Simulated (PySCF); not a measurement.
# C₆H₄FNO₂: NMR shifts in gas and solvents, part 2 of 2

PySCF 2.14.0. Atoms count from 0. The steps go on from the part before.

### Step 7. Chemical shifts: WP04/pcSseg-2 in chloroform

What the job is given:

```
{"job": {"kind": "nmr", "xc": "WP04", "basis": "pcSseg-2", "pop": false, "solvent": "chloroform"}, "charge": 0, "multiplicity": 1}
O      2.690402     1.465582     0.166423
N      2.295007     0.320932     0.181967
O      2.998738    -0.659250     0.284134
C      0.846354     0.103954     0.067361
C      0.359265    -1.190052     0.082699
C     -1.009191    -1.377401    -0.027000
C     -1.864215    -0.292479    -0.148305
C     -1.328815     0.983161    -0.157901
F     -2.149998     2.027531    -0.273575
C      0.026908     1.212215    -0.051774
H      1.046657    -2.018226     0.178752
H     -1.416221    -2.380787    -0.017874
H     -2.935887    -0.419941    -0.235379
H      0.437440     2.211896    -0.060865
```

With the program's defaults for keys left out, this is: GIAO WP04/pcSseg-2 NMR shielding, non-relativistic, IEF-PCM chloroform.

Standard output:

```text
coarse grid: 13320 points
cycle   1  E = -546.9780287933  dE =  2.176e+00  |g| = 1.589e+00  |ddm| = 3.515e+00
cycle   2  E = -545.9278060936  dE =  1.050e+00  |g| = 2.971e+00  |ddm| = 2.914e+00
cycle   3  E = -547.3685962321  dE = -1.441e+00  |g| = 2.902e-01  |ddm| = 2.123e+00
cycle   4  E = -547.3806284551  dE = -1.203e-02  |g| = 1.798e-01  |ddm| = 3.532e-01
cycle   5  E = -547.3875303710  dE = -6.902e-03  |g| = 6.452e-02  |ddm| = 1.485e-01
cycle   6  E = -547.3884519773  dE = -9.216e-04  |g| = 1.944e-02  |ddm| = 5.159e-02
cycle   7  E = -547.3885016595  dE = -4.968e-05  |g| = 1.104e-02  |ddm| = 1.502e-02
cycle   8  E = -547.3885240726  dE = -2.241e-05  |g| = 2.247e-03  |ddm| = 6.642e-03
cycle   9  E = -547.3885251532  dE = -1.081e-06  |g| = 6.512e-04  |ddm| = 1.921e-03
final grid: 133752 points
cycle  10  E = -547.3937879283  dE = -1.910e-04  |g| = 9.537e-03  |ddm| = 1.152e-01
cycle  11  E = -547.3937517777  dE =  3.615e-05  |g| = 1.695e-02  |ddm| = 1.826e-02
cycle  12  E = -547.3938057269  dE = -5.395e-05  |g| = 2.586e-03  |ddm| = 1.089e-02
cycle  13  E = -547.3938065995  dE = -8.726e-07  |g| = 1.471e-03  |ddm| = 2.318e-03
cycle  14  E = -547.3938069218  dE = -3.223e-07  |g| = 7.129e-04  |ddm| = 1.092e-03
cycle  15  E = -547.3938070086  dE = -8.673e-08  |g| = 2.380e-04  |ddm| = 4.650e-04
cycle  16  E = -547.3938070192  dE = -1.065e-08  |g| = 4.039e-05  |ddm| = 1.608e-04
cycle  17  E = -547.3938070195  dE = -2.779e-10  |g| = 1.604e-05  |ddm| = 3.491e-05
converged SCF energy = -547.3938070195

GIAO shielding tensors (ppm)
atom      isotropic    diamagn.    paramagn.     s11        s22        s33       span
  0 O     -299.623     394.821    -694.444   -643.044   -433.932    178.106    821.150
  1 N     -158.044     306.844    -464.888   -291.854   -211.428     29.151    321.005
  2 O     -300.762     394.641    -695.404   -645.216   -435.616    178.545    823.761
  3 C       11.247     262.040    -250.793    -60.393      7.609     86.524    146.917
  4 C       43.485     257.481    -213.996    -50.251     12.427    168.277    218.528
  5 C       33.916     253.774    -219.859    -73.032     10.719    164.060    237.092
  6 C       40.110     255.078    -214.968    -52.676     16.608    156.399    209.075
  7 C       -2.235     255.532    -257.768    -85.139     12.308     66.126    151.265
  8 F      295.154     472.238    -177.085    216.137    305.353    363.971    147.834
  9 C       52.251     256.940    -204.689    -21.106     18.907    158.952    180.058
 10 H       23.434      31.277      -7.842     19.769     23.528     27.005      7.236
 11 H       24.134      29.588      -5.453     20.722     24.291     27.389      6.667
 12 H       24.165      29.021      -4.856     21.124     23.558     27.813      6.689
 13 H       23.559      30.761      -7.202     19.689     23.419     27.569      7.880
```

Run time: 97 s. Hardware: 2 threads of Intel Xeon at 2.70GHz, shared host; peak memory 2.9 GiB.

Key values: δ C7 177.3, C3 163.9, C5 141.2, C6 135.0, H10 8.43, H13 8.31 ppm.

### Step 8. NMR shieldings: wB97X-D/pcSseg-2 in chloroform

Same as in step 7 but for these lines:

```diff
@@ -1,2 +1,2 @@
-{"job": {"kind": "nmr", "xc": "WP04", "basis": "pcSseg-2", "pop": false, "solvent": "chloroform"}, "charge": 0, "multiplicity": 1}
+{"job": {"kind": "nmr", "xc": "wB97X-D", "basis": "pcSseg-2", "pop": false, "solvent": "chloroform"}, "charge": 0, "multiplicity": 1}
 O      2.690402     1.465582     0.166423
```

Level: GIAO wB97X-D/pcSseg-2 NMR shielding, non-relativistic, IEF-PCM chloroform.

Standard output:

```text
coarse grid: 13320 points
cycle   1  E = -535.7193635323  dE =  2.657e+00  |g| = 1.312e+00  |ddm| = 3.249e+00
cycle   2  E = -535.4792983681  dE =  2.401e-01  |g| = 1.883e+00  |ddm| = 1.851e+00
cycle   3  E = -536.0247139544  dE = -5.454e-01  |g| = 8.777e-02  |ddm| = 1.093e+00
cycle   4  E = -536.0257121582  dE = -9.982e-04  |g| = 5.929e-02  |ddm| = 1.058e-01
cycle   5  E = -536.0264206274  dE = -7.085e-04  |g| = 1.412e-02  |ddm| = 4.814e-02
cycle   6  E = -536.0264681687  dE = -4.754e-05  |g| = 4.819e-03  |ddm| = 1.574e-02
cycle   7  E = -536.0264743912  dE = -6.223e-06  |g| = 2.384e-03  |ddm| = 6.410e-03
final grid: 133752 points
cycle   8  E = -536.0221824199  dE = -2.682e-04  |g| = 1.032e-02  |ddm| = 9.979e-02
cycle   9  E = -536.0221787889  dE =  3.631e-06  |g| = 1.205e-02  |ddm| = 1.683e-02
cycle  10  E = -536.0221997397  dE = -2.095e-05  |g| = 1.405e-03  |ddm| = 7.400e-03
cycle  11  E = -536.0221999213  dE = -1.816e-07  |g| = 1.078e-03  |ddm| = 1.523e-03
cycle  12  E = -536.0222001259  dE = -2.047e-07  |g| = 2.258e-04  |ddm| = 7.310e-04
cycle  13  E = -536.0222001377  dE = -1.177e-08  |g| = 6.244e-05  |ddm| = 2.528e-04
cycle  14  E = -536.0222001400  dE = -2.255e-09  |g| = 3.986e-05  |ddm| = 1.123e-04
cycle  15  E = -536.0222001406  dE = -6.748e-10  |g| = 1.077e-05  |ddm| = 6.123e-05
converged SCF energy = -536.0222001406

GIAO shielding tensors (ppm)
atom      isotropic    diamagn.    paramagn.     s11        s22        s33       span
  0 O     -280.676     394.418    -675.094   -615.730   -422.594    196.296    812.026
  1 N     -150.329     306.353    -456.682   -294.112   -207.625     50.750    344.862
  2 O     -282.124     394.250    -676.373   -619.121   -424.323    197.073    816.195
  3 C       24.958     259.173    -234.215    -55.641     31.204     99.312    154.953
  4 C       55.090     254.559    -199.469    -41.031     24.922    181.379    222.410
  5 C       43.610     251.546    -207.936    -66.084     19.231    177.683    243.767
  6 C       51.537     254.180    -202.643    -43.265     29.483    168.392    211.657
  7 C        9.218     252.499    -243.280    -79.865     26.778     80.743    160.608
  8 F      298.814     469.504    -170.689    221.251    302.683    372.509    151.258
  9 C       63.548     254.776    -191.228    -11.805     31.773    170.676    182.481
 10 H       22.900      31.454      -8.554     19.108     23.100     26.493      7.385
 11 H       23.550      30.264      -6.714     20.024     23.833     26.795      6.771
 12 H       23.644      29.669      -6.025     20.565     23.151     27.216      6.651
 13 H       23.023      30.865      -7.842     19.062     22.980     27.025      7.963
```

Run time: 2 min. Hardware: 2 threads of Intel Xeon at 2.70GHz, shared host; peak memory 2.8 GiB.

In short: δ C7 177.9, C3 162.1, C5 143.5, C6 135.6, H10 8.71, H13 8.59 ppm.

### Step 9. Side by side: NMR shifts

Shifts (ppm) of some atoms, chosen among heavy atoms and hydrogens apart, means over like atoms, with basis size and wall time (the measured row can stand on another reference than the computed rows):

| run | C5 | C6 | H11 | H12 | O0 | N1 | F8 | functions | time |
| --- | --- | --- | --- | --- | --- | --- | --- | --- | --- |
| PBE0/pcSseg-2 | 139.8 | 131.0 | 7.79 | 7.66 | 620.1 | 401.9 | -112.2 | 416 | 1.8 min |
| KT3/pcSseg-2 | 127.7 | 119.3 | 7.49 | 7.34 | 571.9 | 366.4 | -126.0 | 416 | 1.9 min |
| wB97X-D/pcSseg-2 | 141.5 | 132.6 | 7.82 | 7.68 | 627.1 | 408.4 | -108.9 | 416 | 2.3 min |
| B97-2/pcSseg-2 | 136.7 | 128.2 | 7.72 | 7.59 | 609.8 | 393.7 | -111.8 | 416 | 99 s |
| WP04/pcSseg-2 in chloroform | 141.2 | 135.0 | 7.73 | 7.70 | 623.6 | 408.1 | -116.2 | 416 | 97 s |
| wB97X-D/pcSseg-2 in chloroform | 143.5 | 135.6 | 8.06 | 7.97 | 616.5 | 414.9 | -111.6 | 416 | 2 min |
| measured | – | – | – | – | – | – | -109.6 | – | – |

Measured: G. Saielli, R. Bini, A. Bagno, Computational 19F NMR. 2. Organic compounds, RSC Adv. 2014, ESI (exp. from Berger-Braun-Kalinowski 1994 and Everett 1995).

### Step 10. Summary of results

```
                                        quantity                                         value
                                     point group                                            Cs
            rotational constants (main isotopes)                          2.75, 0.98, 0.72 GHz
          13C shifts against TMS (PBE0/pcSseg-2)  175.8, 159.4, 139.8, 131.0, 128.8, 121.0 ppm
           1H shifts against TMS (PBE0/pcSseg-2)                    8.59, 8.49, 7.79, 7.66 ppm
          17O shifts against H2O (PBE0/pcSseg-2)                                     620.1 ppm
          15N shifts against NH3 (PBE0/pcSseg-2)                                     401.9 ppm
        19F shifts against CFCl3 (PBE0/pcSseg-2)                                    -112.2 ppm
        measured, and computed on the same scale    C7 δ 162.6, 175.8; F8 δ -109.6, -112.2 ppm
range of the shift of O0 (wB97X-D/pcSseg-2 runs)                            616.5 to 627.1 ppm
```

Relaxing lowered the energy by 0.154 eV in 13 steps; the bonded pair that moved most is N1–C3, from 1.408 to 1.469 Å. At PBE0/pcSseg-2: The largest span, 839 ppm, is at O0, O2, where the paramagnetic term is -686 ppm. The one measured 13C shift is missed by +13.3 ppm (computed less measured, unscaled). The one measured 19F shift is missed by -2.6 ppm (computed less measured, unscaled). Vibration, temperature and solvent are missing from the calculation, and it holds one conformer, so part of the miss against the measured shifts is not the functional's. NICS(1)zz of -27 ppm above the planar ring from C3 marks a diatropic (aromatic) ring current. At one level, wB97X-D/pcSseg-2: In ppm, O0 (with its like atoms) moves most: its shift spreads over 10.6 ppm, from 616.5 (wB97X-D/pcSseg-2 in chloroform) to 627.1 (wB97X-D/pcSseg-2).
